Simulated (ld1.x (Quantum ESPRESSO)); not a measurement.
# Hafnium: generating and testing a PAW potential

Do these settings give a usable potential? It is generated, then checked for transferability, scattering, ghosts and hardness.

Method: ld1.x (Quantum ESPRESSO) 7.5, PBE, scalar-relativistic.

### 1 The atom and the settings

Typed settings, in words:

* element: hafnium (Hf, Z = 72)
* type: PAW
* frozen core: [Kr] 4d10 4f14 5s2
* valence charge: 10
* reference configuration: 5p6 5d2 6s2 6p0
* partial waves: 6s (bound): rcut 2.35, rcutus 2.90 bohr; 6s channel at 4.25 Ry: rcut 2.35, rcutus 2.90 bohr; 5p (bound): rcut 1.75, rcutus 2.40 bohr; 6p (bound, empty): rcut 1.75, rcutus 2.40 bohr; 5d (bound): rcut 2.50, rcutus 2.90 bohr; 5d channel at 1 Ry: rcut 2.50, rcutus 2.90 bohr
* local potential: all-electron potential smoothed inside 2.15 bohr (lloc = -1)
* core correction: not asked for
* augmentation charge: BESSEL, radius 1.80 bohr

### 2 Generation

Contents of Hf.in:

```
 &input
   title='Hf', zed=72., rel=1, dft='PBE', iswitch=3,
   config='[Xe] 4f14 5d2 6s2 6p0',
   nld=3, rlderiv=3.15, eminld=-5.0, emaxld=5.0, deld=0.02
 /
 &inputp
   pseudotype=3, lpaw=.true., tm=.true., lloc=-1, rcloc=2.15,
   nlcc=.false.,
   which_augfun='BESSEL', rmatch_augfun=1.80,
   file_pseudopw='Hf.UPF', file_wfcaegen='ae.wfc', file_wfcncgen='nc.wfc', file_beta='beta', file_chi='chi', file_wfcusgen='us.wfc'
 /
6
6S  1  0   2.00   0.00  2.35  2.90  0.0
6S  1  0   0.00   4.25  2.35  2.90  0.0
5P  2  1   6.00   0.00  1.75  2.40  0.0
6P  3  1   0.00   0.00  1.75  2.40  0.0
5D  3  2   2.00   0.00  2.50  2.90  0.0
5D  3  2   0.00   1.00  2.50  2.90  0.0
 &test
   configts(1)='5p6 5d2 6s2 6p0'
 /
```

On the command line:

```sh
$ ld1.x < Hf.in > Hf.out
```

Output in Hf.out (without the banner and most projector matrices):

```text
     Program LD1 v.7.5
     --------------------------- All-electron run ----------------------------

     Hf
     scalar relativistic calculation

     atomic number is 72.00
     dft =PBE   lsd =0 sic =0 latt =0  beta=0.20 tr2=1.0E-14
     Exchange-correlation= PBE
                           (   1   4   3   4   0   0   0)
     mesh =1271 r(mesh) =  99.31870 a.u. xmin = -7.00 dx = 0.01250
     1 Ry =  13.60569312 eV, c = 137.03599908

     n l     nl                  e(Ry)          e(Ha)          e(eV)
     1 0     1S 1( 2.00)     -4798.6110     -2399.3055    -65288.4286
     2 0     2S 1( 2.00)      -820.6457      -410.3228    -11165.4529
     2 1     2P 1( 6.00)      -720.5158      -360.2579     -9803.1172
     3 0     3S 1( 2.00)      -186.9869       -93.4935     -2544.0869
     3 1     3P 1( 6.00)      -157.0786       -78.5393     -2137.1631
     4 0     4S 1( 2.00)       -37.6716       -18.8358      -512.5485
     4 1     4P 1( 6.00)       -27.8617       -13.9309      -379.0778
     3 2     3D 1(10.00)      -121.7032       -60.8516     -1655.8558
     5 0     5S 1( 2.00)        -4.9256        -2.4628       -67.0155
     5 1     5P 1( 6.00)        -2.6146        -1.3073       -35.5735
     4 2     4D 1(10.00)       -15.1900        -7.5950      -206.6705
     4 3     4F 1(14.00)        -1.2373        -0.6187       -16.8347
     5 2     5D 1( 2.00)        -0.1976        -0.0988        -2.6887
     6 0     6S 1( 2.00)        -0.3754        -0.1877        -5.1082
     6 1     6P 1( 0.00)        -0.1026        -0.0513        -1.3962

     final scf error:  9.5E-15 reached in  28 iterations

     Etot =  -30156.442974 Ry,  -15078.221487 Ha, -410299.308784 eV

     Ekin =   33046.727666 Ry,   16523.363833 Ha,  449623.635342 eV
     Encl =  -74400.522534 Ry,  -37200.261267 Ha,-1012270.677782 eV
     Eh   =   11812.508265 Ry,    5906.254132 Ha,  160717.362466 eV
     Exc  =    -615.156371 Ry,    -307.578186 Ha,   -8369.628810 eV

     normalization and overlap integrals

     s(1S/1S) =  1.000000  <r> =   0.0190  <r2> =    0.0005  r(max) =   0.0120
     s(2S/2S) =  1.000000  <r> =   0.0804  <r2> =    0.0076  r(max) =   0.0679
     s(2P/2P) =  1.000000  <r> =   0.0717  <r2> =    0.0063  r(max) =   0.0556
     s(3S/3S) =  1.000000  <r> =   0.2086  <r2> =    0.0498  r(max) =   0.1917
     s(3P/3P) =  1.000000  <r> =   0.2085  <r2> =    0.0504  r(max) =   0.1893
     s(4S/4S) =  1.000000  <r> =   0.4682  <r2> =    0.2475  r(max) =   0.4375
     s(4P/4P) =  1.000000  <r> =   0.4976  <r2> =    0.2818  r(max) =   0.4599
     s(3D/3D) =  1.000000  <r> =   0.1890  <r2> =    0.0419  r(max) =   0.1550
     s(5S/5S) =  1.000000  <r> =   1.1348  <r2> =    1.4495  r(max) =   1.0109
     s(5P/5P) =  1.000000  <r> =   1.3423  <r2> =    2.0507  r(max) =   1.1599
     s(4D/4D) =  1.000000  <r> =   0.5352  <r2> =    0.3323  r(max) =   0.4716
     s(4F/4F) =  1.000000  <r> =   0.6773  <r2> =    0.5953  r(max) =   0.4542
     s(5D/5D) =  1.000000  <r> =   2.5139  <r2> =    7.9530  r(max) =   1.6876
     s(6S/6S) =  1.000000  <r> =   3.4500  <r2> =   13.5887  r(max) =   2.8888
     s(6P/6P) =  1.000000  <r> =   5.1293  <r2> =   30.7367  r(max) =   4.0484

     ------------------------ End of All-electron run ------------------------

     --------------------- Generating PAW atomic setup --------------------

      Generating local potential from pseudized AE potential:
      Matching radius rcloc =   2.1500

      Local pseudo, rcloc= 2.167 Estimated cut-off energy=     5.32 Ry

      Computing core charge for PAW:

       r > 1.00 : true rho core
       r < 1.00 : rho core = a sin(br)/r    a=  21.21  b=   2.58

      Integrated core pseudo-charge :  12.42
      Wfc-us  6S rcutus= 2.925  Estimated cut-off energy=     5.21 Ry
      Wfc-us  6S rcutus= 2.925  Estimated cut-off energy=    13.53 Ry
      Wfc-us  5P rcutus= 2.395  Estimated cut-off energy=    15.19 Ry
      Wfc-us  6P rcutus= 2.395  Estimated cut-off energy=    28.46 Ry
      Wfc-us  5D rcutus= 2.925  Estimated cut-off energy=    13.48 Ry
      Wfc-us  5D rcutus= 2.925  Estimated cut-off energy=    24.53 Ry

     Required augmentation: BESSEL   radius:    1.800000
     Suggested rho cutoff for augmentation:  30.00 Ry

     Estimated PAW energy = -663.969704 Ryd

     The PAW screened D coefficients
     0.75960     0.26004     0.00000     0.00000     0.00000     0.00000
     0.26004     0.51920     0.00000     0.00000     0.00000     0.00000
     0.00000     0.00000    -1.38568     0.36697     0.00000     0.00000
     0.00000     0.00000     0.36697    -0.00252     0.00000     0.00000
     0.00000     0.00000     0.00000     0.00000    -0.19262     0.02051
     0.00000     0.00000     0.00000     0.00000     0.02051    -0.58244

     The PAW descreened D coefficients (US)
    -0.04769     0.26358     0.00000     0.00000     0.00000     0.00000
     0.26358     1.02057     0.00000     0.00000     0.00000     0.00000
     0.00000     0.00000     2.06398    -0.73902     0.00000     0.00000
     0.00000     0.00000    -0.73902    -1.34266     0.00000     0.00000
     0.00000     0.00000     0.00000     0.00000     1.83013    -0.09081
     0.00000     0.00000     0.00000     0.00000    -0.09081    -2.82365

     ------------------- End of pseudopotential generation -------------------

     [... the all-electron block is printed once more ...]


     Computing logarithmic derivative in   3.13335
     Computing logarithmic derivative in   3.13335
     Computing the partial wave expansion
     R is outside the sphere for l=    0 j= 0.00
     R is outside the sphere for l=    0 j= 0.00
     R is outside the sphere for l=    1 j= 0.00
     R is outside the sphere for l=    1 j= 0.00
     R is outside the sphere for l=    2 j= 0.00
     R is outside the sphere for l=    2 j= 0.00

     ---------------------- Testing the pseudopotential ----------------------

     Hf
     scalar relativistic calculation

     atomic number is 72.00   valence charge is 10.00
     dft = SLA  PW   PBX  PBC   lsd =0 sic =0 latt =0  beta=0.20 tr2=1.0E-14
     mesh =1271 r(mesh) =  99.31870 xmin = -7.00 dx = 0.01250

     n l     nl             e AE (Ry)        e PS (Ry)    De AE-PS (Ry)
     2 1     5P   1( 6.00)       -2.61460       -2.61456       -0.00004
     3 2     5D   1( 2.00)       -0.19761       -0.19759       -0.00002
     1 0     6S   1( 2.00)       -0.37544       -0.37540       -0.00005
     3 1     6P   1( 0.00)       -0.10262       -0.10259       -0.00003

     eps = 1.0E-14  iter = 12

     Etot =  -30156.442974 Ry,  -15078.221487 Ha, -410299.308784 eV
     Etotps =  -663.969465 Ry,    -331.984733 Ha,   -9033.764788 eV

     Ekin =     141.016807 Ry,      70.508404 Ha,    1918.631405 eV
     Encl =    -237.852312 Ry,    -118.926156 Ha,   -3236.145570 eV
     Ehrt =      48.022033 Ry,      24.011017 Ha,     653.373048 eV
     Ecxc =    -615.155994 Ry,    -307.577997 Ha,   -8369.623671 eV

     ---------------------- End of pseudopotential test ----------------------
```

Run time: 5.1 s. Hardware: 1 thread of Intel Xeon Platinum 8488C, shared host. This counts the later configuration tests of the new file too.

All-electron and pseudo partial waves u(r) = r·R(r), from the program's wave files:

| r (bohr) | 6s AE | 6s PS |
| --- | --- | --- |
| 0.145 | -0.1163 | 0.0325 |
| 0.290 | 0.1107 | 0.0653 |
| 0.435 | 0.1378 | 0.0988 |
| 0.580 | -0.0565 | 0.1333 |
| 0.725 | -0.2208 | 0.1688 |
| 0.870 | -0.2809 | 0.2056 |
| 1.015 | -0.2510 | 0.2434 |
| 1.160 | -0.1647 | 0.2821 |
| 1.305 | -0.0512 | 0.3213 |
| 1.450 | 0.0691 | 0.3606 |
| 1.595 | 0.1837 | 0.3994 |
| 1.740 | 0.2859 | 0.4370 |
| 1.885 | 0.3729 | 0.4726 |
| 2.030 | 0.4442 | 0.5056 |
| 2.175 | 0.5004 | 0.5351 |
| 2.320 | 0.5430 | 0.5604 |
| 2.465 | 0.5736 | 0.5808 |
| 2.610 | 0.5937 | 0.5959 |
| 2.755 | 0.6048 | 0.6051 |
| 2.900 | 0.6082 | 0.6082 |
| 3.045 | 0.6053 | 0.6053 |
| 3.190 | 0.5971 | 0.5971 |
| 3.335 | 0.5844 | 0.5844 |
| 3.480 | 0.5684 | 0.5684 |
| 3.625 | 0.5496 | 0.5496 |
| 3.770 | 0.5288 | 0.5288 |

### 3 Transferability test

Contents of Hf.test.in:

```
 &input
   title='Hf', zed=72., rel=1, dft='PBE', iswitch=2,
   config='[Xe] 4f14 5d2 6s2 6p0'
 /
 &test
   file_pseudo='Hf.UPF', nconf=8,
   configts(1)='5p6 5d2 6s2 6p0',
   configts(2)='5p6 5d2 6s1 6p0',
   configts(3)='5p6 5d2 6s0 6p0',
   configts(4)='5p6 5d1 6s0 6p0',
   configts(5)='5p6 5d2 6s1.5 6p0',
   configts(6)='5p6 5d1 6s2 6p0',
   configts(7)='5p6 5d3 6s1 6p0',
   configts(8)='5p6 5d2 6s1 6p1'
 /
```

On the command line:

```sh
$ ld1.x < Hf.test.in > Hf.test.out
```

Hf.test.out, the pseudopotential blocks:

```text
     ---------------------- Testing the pseudopotential ----------------------

     Hf
     scalar relativistic calculation

     atomic number is 72.00   valence charge is 10.00
     dft =SLA  PW   PBX  PBC   lsd =0 sic =0 latt =0  beta=0.20 tr2=1.0E-14
     mesh =1271 r(mesh) =  99.31870 xmin = -7.00 dx = 0.01250

     n l     nl             e AE (Ry)        e PS (Ry)    De AE-PS (Ry)
     2 1     5P   1( 6.00)       -2.61460       -2.61456       -0.00004
     3 2     5D   1( 2.00)       -0.19761       -0.19759       -0.00002
     1 0     6S   1( 2.00)       -0.37544       -0.37540       -0.00005
     3 1     6P   1( 0.00)       -0.10262       -0.10259       -0.00003

     eps = 1.0E-14  iter = 12

     Etot =  -30156.442974 Ry,  -15078.221487 Ha, -410299.308784 eV
     Etotps =  -663.969465 Ry,    -331.984733 Ha,   -9033.764788 eV

     Ekin =     141.016807 Ry,      70.508404 Ha,    1918.631401 eV
     Encl =    -237.852312 Ry,    -118.926156 Ha,   -3236.145567 eV
     Ehrt =      48.022033 Ry,      24.011017 Ha,     653.373048 eV
     Ecxc =    -615.155994 Ry,    -307.577997 Ha,   -8369.623671 eV

     ---------------------- End of pseudopotential test ----------------------

     ---------------------- Testing the pseudopotential ----------------------

     Hf
     [...]
     n l     nl             e AE (Ry)        e PS (Ry)    De AE-PS (Ry)
     2 1     5P   1( 6.00)       -3.12470       -3.12431       -0.00039
     3 2     5D   1( 2.00)       -0.67663       -0.67308       -0.00356
     1 0     6S   1( 1.00)       -0.80664       -0.80633       -0.00030
     3 1     6P   1( 0.00)       -0.46737       -0.46589       -0.00148

     eps = 5.4E-15  iter = 25

     Etot =  -30155.856735 Ry,  -15077.928367 Ha, -410291.332596 eV
     Etotps =  -663.383061 Ry,    -331.691531 Ha,   -9025.786353 eV
     dEtot_ae =       0.586239 Ry
     dEtot_ps =       0.586404 Ry,   Delta E=      -0.000165 Ry

     [...]
     ---------------------- End of pseudopotential test ----------------------

     ---------------------- Testing the pseudopotential ----------------------

     Hf
     [...]
     n l     nl             e AE (Ry)        e PS (Ry)    De AE-PS (Ry)
     2 1     5P   1( 6.00)       -3.72086       -3.72439        0.00352
     3 2     5D   1( 2.00)       -1.22774       -1.22664       -0.00109
     1 0     6S   1( 0.00)       -1.28626       -1.28523       -0.00103
     3 1     6P   1( 0.00)       -0.88327       -0.88337        0.00010

     eps = 8.1E-15  iter = 20

     Etot =  -30154.814543 Ry,  -15077.407272 Ha, -410277.152854 eV
     Etotps =  -662.341352 Ry,    -331.170676 Ha,   -9011.613182 eV
     dEtot_ae =       1.628431 Ry
     dEtot_ps =       1.628113 Ry,   Delta E=       0.000318 Ry

     [...]
     ---------------------- End of pseudopotential test ----------------------

     ---------------------- Testing the pseudopotential ----------------------

     Hf
     [...]
     n l     nl             e AE (Ry)        e PS (Ry)    De AE-PS (Ry)
     2 1     5P   1( 6.00)       -4.59441       -4.63892        0.04451  !
     3 2     5D   1( 1.00)       -1.99375       -2.02260        0.02885  !
     1 0     6S   1( 0.00)       -1.90796       -1.92322        0.01526  !
     3 1     6P   1( 0.00)       -1.41859       -1.55943        0.14084  !

     eps = 4.2E-15  iter = 25

     Etot =  -30153.212710 Ry,  -15076.606355 Ha, -410255.358810 eV
     Etotps =  -660.727688 Ry,    -330.363844 Ha,   -8989.658161 eV
     dEtot_ae =       3.230264 Ry
     dEtot_ps =       3.241777 Ry,   Delta E=      -0.011514 Ry

     [...]
     ---------------------- End of pseudopotential test ----------------------

     ---------------------- Testing the pseudopotential ----------------------

     Hf
     [...]
     n l     nl             e AE (Ry)        e PS (Ry)    De AE-PS (Ry)
     2 1     5P   1( 6.00)       -2.85738       -2.85695       -0.00043
     3 2     5D   1( 2.00)       -0.42688       -0.42474       -0.00214
     1 0     6S   1( 1.50)       -0.58420       -0.58423        0.00003
     3 1     6P   1( 0.00)       -0.27724       -0.27656       -0.00068

     eps = 7.6E-15  iter = 15

     Etot =  -30156.203808 Ry,  -15078.101904 Ha, -410296.054760 eV
     Etotps =  -663.730199 Ry,    -331.865099 Ha,   -9030.509398 eV
     dEtot_ae =       0.239166 Ry
     dEtot_ps =       0.239267 Ry,   Delta E=      -0.000100 Ry

     [...]
     ---------------------- End of pseudopotential test ----------------------

     ---------------------- Testing the pseudopotential ----------------------

     Hf
     [...]
     n l     nl             e AE (Ry)        e PS (Ry)    De AE-PS (Ry)
     2 1     5P   1( 6.00)       -3.28659       -3.29137        0.00478
     3 2     5D   1( 1.00)       -0.78464       -0.80214        0.01750  !
     1 0     6S   1( 2.00)       -0.87102       -0.85979       -0.01123  !
     3 1     6P   1( 0.00)       -0.50801       -0.54889        0.04088  !

     eps = 2.7E-15  iter = 20

     Etot =  -30155.965354 Ry,  -15077.982677 Ha, -410292.810440 eV
     Etotps =  -663.485771 Ry,    -331.742886 Ha,   -9027.183795 eV
     dEtot_ae =       0.477620 Ry
     dEtot_ps =       0.483694 Ry,   Delta E=      -0.006075 Ry

     [...]
     ---------------------- End of pseudopotential test ----------------------

     ---------------------- Testing the pseudopotential ----------------------

     Hf
     [...]
     n l     nl             e AE (Ry)        e PS (Ry)    De AE-PS (Ry)
     2 1     5P   1( 6.00)       -2.52082       -2.52293        0.00211
     3 2     5D   1( 3.00)       -0.14602       -0.14152       -0.00451
     1 0     6S   1( 1.00)       -0.34816       -0.35146        0.00331
     3 1     6P   1( 0.00)       -0.09394       -0.10004        0.00610  !

     eps = 7.1E-15  iter = 17

     Etot =  -30156.252406 Ry,  -15078.126203 Ha, -410296.715970 eV
     Etotps =  -663.773701 Ry,    -331.886850 Ha,   -9031.101277 eV
     dEtot_ae =       0.190568 Ry
     dEtot_ps =       0.195764 Ry,   Delta E=      -0.005196 Ry

     [...]
     ---------------------- End of pseudopotential test ----------------------

     ---------------------- Testing the pseudopotential ----------------------

     Hf
     [...]
     n l     nl             e AE (Ry)        e PS (Ry)    De AE-PS (Ry)
     2 1     5P   1( 6.00)       -2.72246       -2.72787        0.00541  !
     3 2     5D   1( 2.00)       -0.28503       -0.28356       -0.00147
     1 0     6S   1( 1.00)       -0.44109       -0.44261        0.00152
     3 1     6P   1( 1.00)       -0.15157       -0.15107       -0.00051

     eps = 5.2E-15  iter = 15

     Etot =  -30156.161789 Ry,  -15078.080895 Ha, -410295.483069 eV
     Etotps =  -663.687065 Ry,    -331.843533 Ha,   -9029.922539 eV
     dEtot_ae =       0.281185 Ry
     dEtot_ps =       0.282400 Ry,   Delta E=      -0.001215 Ry

     [...]
     ---------------------- End of pseudopotential test ----------------------
```

Energies count from the reference configuration 5p6 5d2 6s2 6p0; the error is all-electron less pseudo. The frozen-core shift comes from a second all-electron run, not shown, with the core orbitals held at their reference shape; it is that run's ΔE less the relaxed one.

```tsv
valence configuration	charge	ΔE all-electron (eV)	error AE − PS (meV)	frozen-core shift (meV)
5p6 5d2 6s1 6p0	+1	7.976	-2.2	+3.6
5p6 5d2 6s0 6p0	+2	22.156	+4.3	+13
5p6 5d1 6s0 6p0	+3	43.950	-157	+86
5p6 5d2 6s1.5 6p0	+0.5	3.254	-1.4	+1.4
5p6 5d1 6s2 6p0	+1	6.498	-83	+12
5p6 5d3 6s1 6p0	0	2.593	-71	+9.0
5p6 5d2 6s1 6p1	0	3.826	-17	+1.4
```

### 4 Does it scatter like the atom?

Taken from the files of the generation run. The phase is arctan(r·u′/u) with u = r·R, unwrapped, with energies in Ry. A pole is an energy at which the radial function vanishes at the test radius. The pseudo phase is shifted by a multiple of π to meet the all-electron one at the reference energy. Levels narrower than the energy grid can be missing from the poles. Left out: p, d, where the overlap operator is not positive , so their phases aren't trusted. The last column is the largest difference on the grid between −1 and +1 Ry.

```tsv
channel	radius (bohr)	reference (Ry)	poles AE	poles PS	window around the reference with phases within 0.05 rad (Ry)	largest difference near zero (rad)
s	3.13	-0.38	-4.93, 1.12	-2.21, 1.12	above -2.2	0.001
```

Phases (rad) along the scan:

```
E (Ry)    s AE    s PS
 -5.00   1.393   1.414
 -4.48  -1.734   1.403
 -3.96  -1.749   1.390
 -3.44  -1.766   1.372
 -2.92  -1.790   1.347
 -2.40  -1.823   1.301
 -1.88  -1.878  -1.870
 -1.36  -1.984  -1.981
 -0.84  -2.287  -2.286
 -0.32  -3.614  -3.614
  0.20  -4.437  -4.437
  0.72  -4.637  -4.636
  1.24  -4.730  -4.730
  1.76  -4.797  -4.798
  2.28  -4.865  -4.866
  2.80  -4.961  -4.962
  3.32  -5.161  -5.162
  3.84  -5.918  -5.920
  4.36  -7.234  -7.234
  4.88  -7.575  -7.576
```

### 5 Plane-wave convergence, by spherical Bessel functions

This step uses the generator's waves and projectors in a separate script. Basis: spherical Bessel functions vanishing at 20 bohr, q² up to the cutoff; potential fixed at the reference.

No cutoffs are read. The overlap operator is not positive in p, d (lowest eigenvalue -5.288), so the test is not defined there. Ghost test: ghost state, bound below the all-electron valence or empty levels of the same l: s at -30.2 eV (p, d not tested).

### 6 What came out

| quantity | value |
| --- | --- |
| cutoffs | not determined |
| bound ghosts | s at -30.23 eV |
| largest test error (AE − PS) | -157 meV, for 5p6 5d1 6s0 6p0 |
| largest phase difference near zero energy, channels read | 0.001 rad |
| lowest eigenvalue of the overlap (Bessel basis) | -5.288 (p) |

A bound ghost (s) makes it unfit for use: electrons can fall into a state that the atom doesn't have. The overlap operator is not positive definite in p, d, so a plane-wave run would break down once the basis is large enough. By total energies transferability is poor: the largest error is 157 meV on 43.9 eV, for 5p6 5d1 6s0 6p0. No cutoffs are read. Near zero energy the phases of the channels with partial waves that could be evaluated agree within 0.001 rad. Note that the frozen 4f shell (-17 eV) lies no deeper than the valence 5p shell (-36 eV). These are tests on the free atom; a crystal test is still owed.
